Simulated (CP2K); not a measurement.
**BSiN2H5 (SMILES N[SiH]1BN1): BLYP-D3(BJ)/DZVP-MOLOPT-SR-GTH (core potential)**

What is the energy change on altering one bond length of BSiN2H5 at BLYP-D3(BJ)/DZVP-MOLOPT-SR-GTH (core potential)? 

Program for the calculation: CP2K 2026.2.

1 further run of the same task is left out (set aside as unsound or not needed).

### Step 1. The structure to begin with

The species is BSiN2H5 (9 atoms), meant as a singlet with charge 0. As SMILES, `N[SiH]1BN1`. The shape is that of a PBE0-D4/def2-TZVP optimisation. This is one conformer, not always the lowest.

Bond lengths: N1–Si2 1.702 Å, Si2–B3 1.914 Å, Si2–N4 1.755 Å, B3–N4 1.389 Å, N1–H5 1.006 Å, N1–H6 1.005 Å, Si2–H7 1.482 Å, B3–H8 1.190 Å, N4–H9 1.011 Å. Some angles: N1–Si2–B3 127.2°, N1–Si2–N4 121.8°, B3–Si2–N4 44.2°, Si2–B3–N4 61.8°, Si2–N4–B3 74.0°, N1–Si2–H7 105.5°, B3–Si2–H7 127.1°, N4–Si2–H7 113.4°, Si2–N1–H5 122.6°, Si2–N1–H6 123.2°.

### Step 2. A single-point energy at BLYP-D3(BJ)/DZVP-MOLOPT-SR-GTH (core potential)

Contents of job.inp:

```
&GLOBAL
  PROJECT job
  RUN_TYPE ENERGY
  PRINT_LEVEL MEDIUM
&END GLOBAL
&FORCE_EVAL
  METHOD QS
  &DFT
    BASIS_SET_FILE_NAME BASIS_MOLOPT
    POTENTIAL_FILE_NAME GTH_POTENTIALS
    CHARGE 0
    MULTIPLICITY 1
    &QS
      METHOD GPW
      EPS_DEFAULT 1.0E-10
    &END QS
    # real-space grids
    &MGRID
      CUTOFF 400
      REL_CUTOFF 50
      NGRIDS 4
    &END MGRID
    &POISSON
      PERIODIC NONE
      POISSON_SOLVER MULTIPOLE
    &END POISSON
    &SCF
      SCF_GUESS ATOMIC
      EPS_SCF 1.0E-06
      MAX_SCF 150
      ADDED_MOS 10
      &DIAGONALIZATION
        ALGORITHM STANDARD
      &END DIAGONALIZATION
      &MIXING
        METHOD BROYDEN_MIXING
        ALPHA 0.2
        NBUFFER 4
      &END MIXING
    &END SCF
    &XC
      &XC_FUNCTIONAL BLYP
      &END XC_FUNCTIONAL
      &VDW_POTENTIAL
        POTENTIAL_TYPE PAIR_POTENTIAL
        &PAIR_POTENTIAL
          TYPE DFTD3(BJ)
          PARAMETER_FILE_NAME dftd3.dat
          REFERENCE_FUNCTIONAL BLYP
          R_CUTOFF 15
        &END PAIR_POTENTIAL
      &END VDW_POTENTIAL
    &END XC
    # extra output
    &PRINT
      &MOMENTS
        PERIODIC F
        REFERENCE COM
        MAX_MOMENT 1
      &END MOMENTS
      &MO ON
        ENERGIES T
        OCCUPATION_NUMBERS T
        NDIGITS 6
        &EACH
          QS_SCF 0
        &END EACH
        ADD_LAST NUMERIC
      &END MO
      &HIRSHFELD OFF
      &END HIRSHFELD
    &END PRINT
  &END DFT
  # atoms, cell and kinds
  &SUBSYS
    &CELL
      ABC [angstrom] 10 12.2 9.9
      PERIODIC NONE
    &END CELL
    &COORD
      N     -0.637800     1.588100     0.218200
      Si     0.258900     0.175500     0.530500
      B     -0.233900    -1.625800     0.110200
      N      0.650500    -0.971600    -0.738400
      H     -0.221300     2.503300     0.212900
      H     -1.561800     1.577300    -0.177300
      H      1.441200     0.620900     1.305200
      H     -0.741300    -2.702400     0.114400
      H      1.134000    -1.211600    -1.592900
    &END COORD
    &TOPOLOGY
      &CENTER_COORDINATES
      &END CENTER_COORDINATES
    &END TOPOLOGY
    &KIND N
      BASIS_SET DZVP-MOLOPT-SR-GTH-q5
      POTENTIAL GTH-BLYP-q5
    &END KIND
    &KIND Si
      BASIS_SET DZVP-MOLOPT-SR-GTH-q4
      POTENTIAL GTH-BLYP-q4
    &END KIND
    &KIND B
      BASIS_SET DZVP-MOLOPT-SR-GTH-q3
      POTENTIAL GTH-BLYP-q3
    &END KIND
    &KIND H
      BASIS_SET DZVP-MOLOPT-SR-GTH-q1
      POTENTIAL GTH-BLYP-q1
    &END KIND
  &END SUBSYS
&END FORCE_EVAL
```

On the command line:

```sh
OMP_NUM_THREADS=1 cp2k.psmp -i job.inp -o job.out
```

What it wrote (excerpt; [...] marks lines left out):

```text
CP2K| version string:                                       CP2K version 2026.2
[...]
 GLOBAL| Method name                                                        CP2K
[...]
 GLOBAL| Run type                                                         ENERGY
[...]
 DFT| Spin restricted Kohn-Sham (RKS) calculation                            RKS
 DFT| Multiplicity                                                             1
[...]
 DFT| Charge                                                                   0
[...]
 FUNCTIONAL| BECKE88:
 FUNCTIONAL| LYP:
[...]
 QS| Method:                                                                 GPW
[...]
 QS| Density cutoff [a.u.]:                                                200.0
[...]
 QS| Relative density cutoff [a.u.]:                                        25.0
[...]
                             - Atoms:                                          9
[...]
                             - Spherical basis functions:                     77
[...]
 Number of electrons:                                                         22
[...]
     1 NoMix/Diag. 0.20E+00    1.0     1.14084548       -28.8822719551 -2.89E+01
[...]
    33 Broy./Diag. 0.20E+00    1.2     0.00000056       -29.5436670099  1.23E-06
  *** SCF run converged in    33 steps ***
[...]
  Overlap energy of the core charge distribution:               0.00000397186755
  Self energy of the core charge distribution:                -73.16001819011193
  Core Hamiltonian energy:                                     21.69639951649954
  Hartree energy:                                              31.03546170233519
  Exchange-correlation energy:                                 -9.10224904618732
  Dispersion energy:                                           -0.01326496428861
  Total energy:                                               -29.54366700988558
[...]
                     Mulliken Population Analysis
 #  Atom  Element  Kind  Atomic population                           Net charge
       1     N        1          5.288623                             -0.288623
       2     Si       2          3.833312                              0.166688
       3     B        3          3.164114                             -0.164114
       4     N        1          5.111740                             -0.111740
       5     H        4          0.896561                              0.103439
       6     H        4          0.893913                              0.106087
       7     H        4          0.970812                              0.029188
       8     H        4          0.946791                              0.053209
       9     H        4          0.894134                              0.105866
 # Total charge                             22.000000                  0.000000
[...]
  Dipole moment [Debye]
    X=  0.1418655E+00 Y=  0.1296354E+01 Z= -0.1373819E+01  Total=      1.8942114
 ENERGY| Total FORCE_EVAL ( QS ) energy [hartree]            -29.543667009885578
[...]
```

Wall time 41 s (1 thread of Arm Neoverse V2, shared host); peak memory 1.4 GiB.

### Step 3. The distorted shape, same level

Contents of molecule.xyz:

```xyz
9

N     -1.086148     2.294396     0.062051
Si     0.258900     0.175500     0.530500
B     -0.233900    -1.625800     0.110200
N      0.650500    -0.971600    -0.738400
H     -0.669648     3.209596     0.056751
H     -2.010148     2.283596    -0.333449
H      1.441200     0.620900     1.305200
H     -0.741300    -2.702400     0.114400
H      1.134000    -1.211600    -1.592900
```

Contents of mol.inp:

```
&global
   project_name mol
   run_type ENERGY
   print_level MEDIUM
&end global
&force_eval
   method QS
   &dft
      basis_set_file_name BASIS_MOLOPT
      potential_file_name GTH_POTENTIALS
      ! Quickstep
      &qs
         method GPW
         eps_default 1.0E-10
      &end qs
      &mgrid
         cutoff 400
         rel_cutoff 50
         ngrids 4
      &end mgrid
      ! no periodic images
      &poisson
         periodic NONE
         poisson_solver MULTIPOLE
      &end poisson
      &scf
         scf_guess ATOMIC
         eps_scf 1.0E-06
         max_scf 100
         added_mos 3
         &diagonalization
            algorithm STANDARD
         &end diagonalization
         &mixing
            method PULAY_MIXING
            alpha 0.2
            nbuffer 8
         &end mixing
      &end scf
      ! functional
      &xc
         &xc_functional BLYP
         &end xc_functional
         &vdw_potential
            potential_type PAIR_POTENTIAL
            &pair_potential
               type DFTD3(BJ)
               parameter_file_name dftd3.dat
               reference_functional BLYP
               r_cutoff 15
            &end pair_potential
         &end vdw_potential
      &end xc
      &print
         &moments
            periodic F
            reference COM
            max_moment 1
         &end moments
         &mo ON
            energies T
            occupation_numbers T
            ndigits 6
            &each
               qs_scf 0
            &end each
            add_last NUMERIC
         &end mo
         &hirshfeld OFF
         &end hirshfeld
      &end print
   &end dft
   ! structure
   &subsys
      &cell
         abc 10.5 12.9 9.9
         periodic NONE
      &end cell
      &topology
         coord_file_name molecule.xyz
         coord_file_format XYZ
         &center_coordinates
         &end center_coordinates
      &end topology
      &kind N
         basis_set DZVP-MOLOPT-SR-GTH-q5
         potential GTH-BLYP-q5
      &end kind
      &kind Si
         basis_set DZVP-MOLOPT-SR-GTH-q4
         potential GTH-BLYP-q4
      &end kind
      &kind B
         basis_set DZVP-MOLOPT-SR-GTH-q3
         potential GTH-BLYP-q3
      &end kind
      &kind H
         basis_set DZVP-MOLOPT-SR-GTH-q1
         potential GTH-BLYP-q1
      &end kind
   &end subsys
&end force_eval
```

On the command line:

```sh
OMP_NUM_THREADS=1 cp2k.psmp mol.inp > mol.out
```

What it wrote (excerpt; [...] marks lines left out):

```text
CP2K| version string:                                       CP2K version 2026.2
[...]
 GLOBAL| Method name                                                        CP2K
[...]
 GLOBAL| Run type                                                         ENERGY
[...]
 DFT| Spin restricted Kohn-Sham (RKS) calculation                            RKS
 DFT| Multiplicity                                                             1
[...]
 DFT| Charge                                                                   0
[...]
 FUNCTIONAL| BECKE88:
 FUNCTIONAL| LYP:
[...]
 QS| Method:                                                                 GPW
[...]
 QS| Density cutoff [a.u.]:                                                200.0
[...]
 QS| Relative density cutoff [a.u.]:                                        25.0
[...]
                             - Atoms:                                          9
[...]
                             - Spherical basis functions:                     77
[...]
 Number of electrons:                                                         22
[...]
     1 NoMix/Diag. 0.20E+00    1.0     1.05623853       -28.7273541713 -2.87E+01
[...]
    20 Pulay/Diag. 0.20E+00    1.2     0.00000027       -29.4388142154 -2.47E-06
  *** SCF run converged in    20 steps ***
[...]
  Overlap energy of the core charge distribution:               0.00000396701958
  Self energy of the core charge distribution:                -73.16001819011193
  Core Hamiltonian energy:                                     21.24254559357432
  Hartree energy:                                              31.42903907761461
  Exchange-correlation energy:                                 -8.93737678943148
  Dispersion energy:                                           -0.01300787410389
  Total energy:                                               -29.43881421543879
[...]
  Dipole moment [Debye]
    X=  0.1898202E+01 Y= -0.2005503E+01 Z= -0.1012847E+01  Total=      2.9412706
 ENERGY| Total FORCE_EVAL ( QS ) energy [hartree]            -29.438814215438793
[...]
```

It took 26 s on 1 thread of Arm Neoverse V2, shared host; peak memory 1.7 GiB.

### Step 4. Summary of results

At BLYP-D3(BJ)/DZVP-MOLOPT-SR-GTH (core potential):

| quantity | value |
| --- | --- |
| first shape: total energy | -29.54367 Eh |
| first shape: dipole moment | 1.89 D |
| first shape: HOMO energy | -5.27 eV |
| first shape: LUMO energy | -0.81 eV |
| first shape: HOMO–LUMO gap | 4.46 eV |
| first shape: dispersion energy | -34.83 kJ/mol |
| distorted shape: total energy | -29.43881 Eh |
| distorted shape: dipole moment | 2.94 D |
| distorted shape: HOMO energy | -4.08 eV |
| distorted shape: LUMO energy | -2.49 eV |
| distorted shape: HOMO–LUMO gap | 1.59 eV |
| distorted shape: dispersion energy | -34.15 kJ/mol |
| energy change with the N1–Si2 bond stretched from 1.702 to 2.553 Å | 2.853 eV |

What this shows: With the N1–Si2 bond stretched from 1.702 to 2.553 Å the energy rises by 2.85 eV (66 kcal/mol). The first shape isn't relaxed at this level, so the change isn't measured from a minimum.
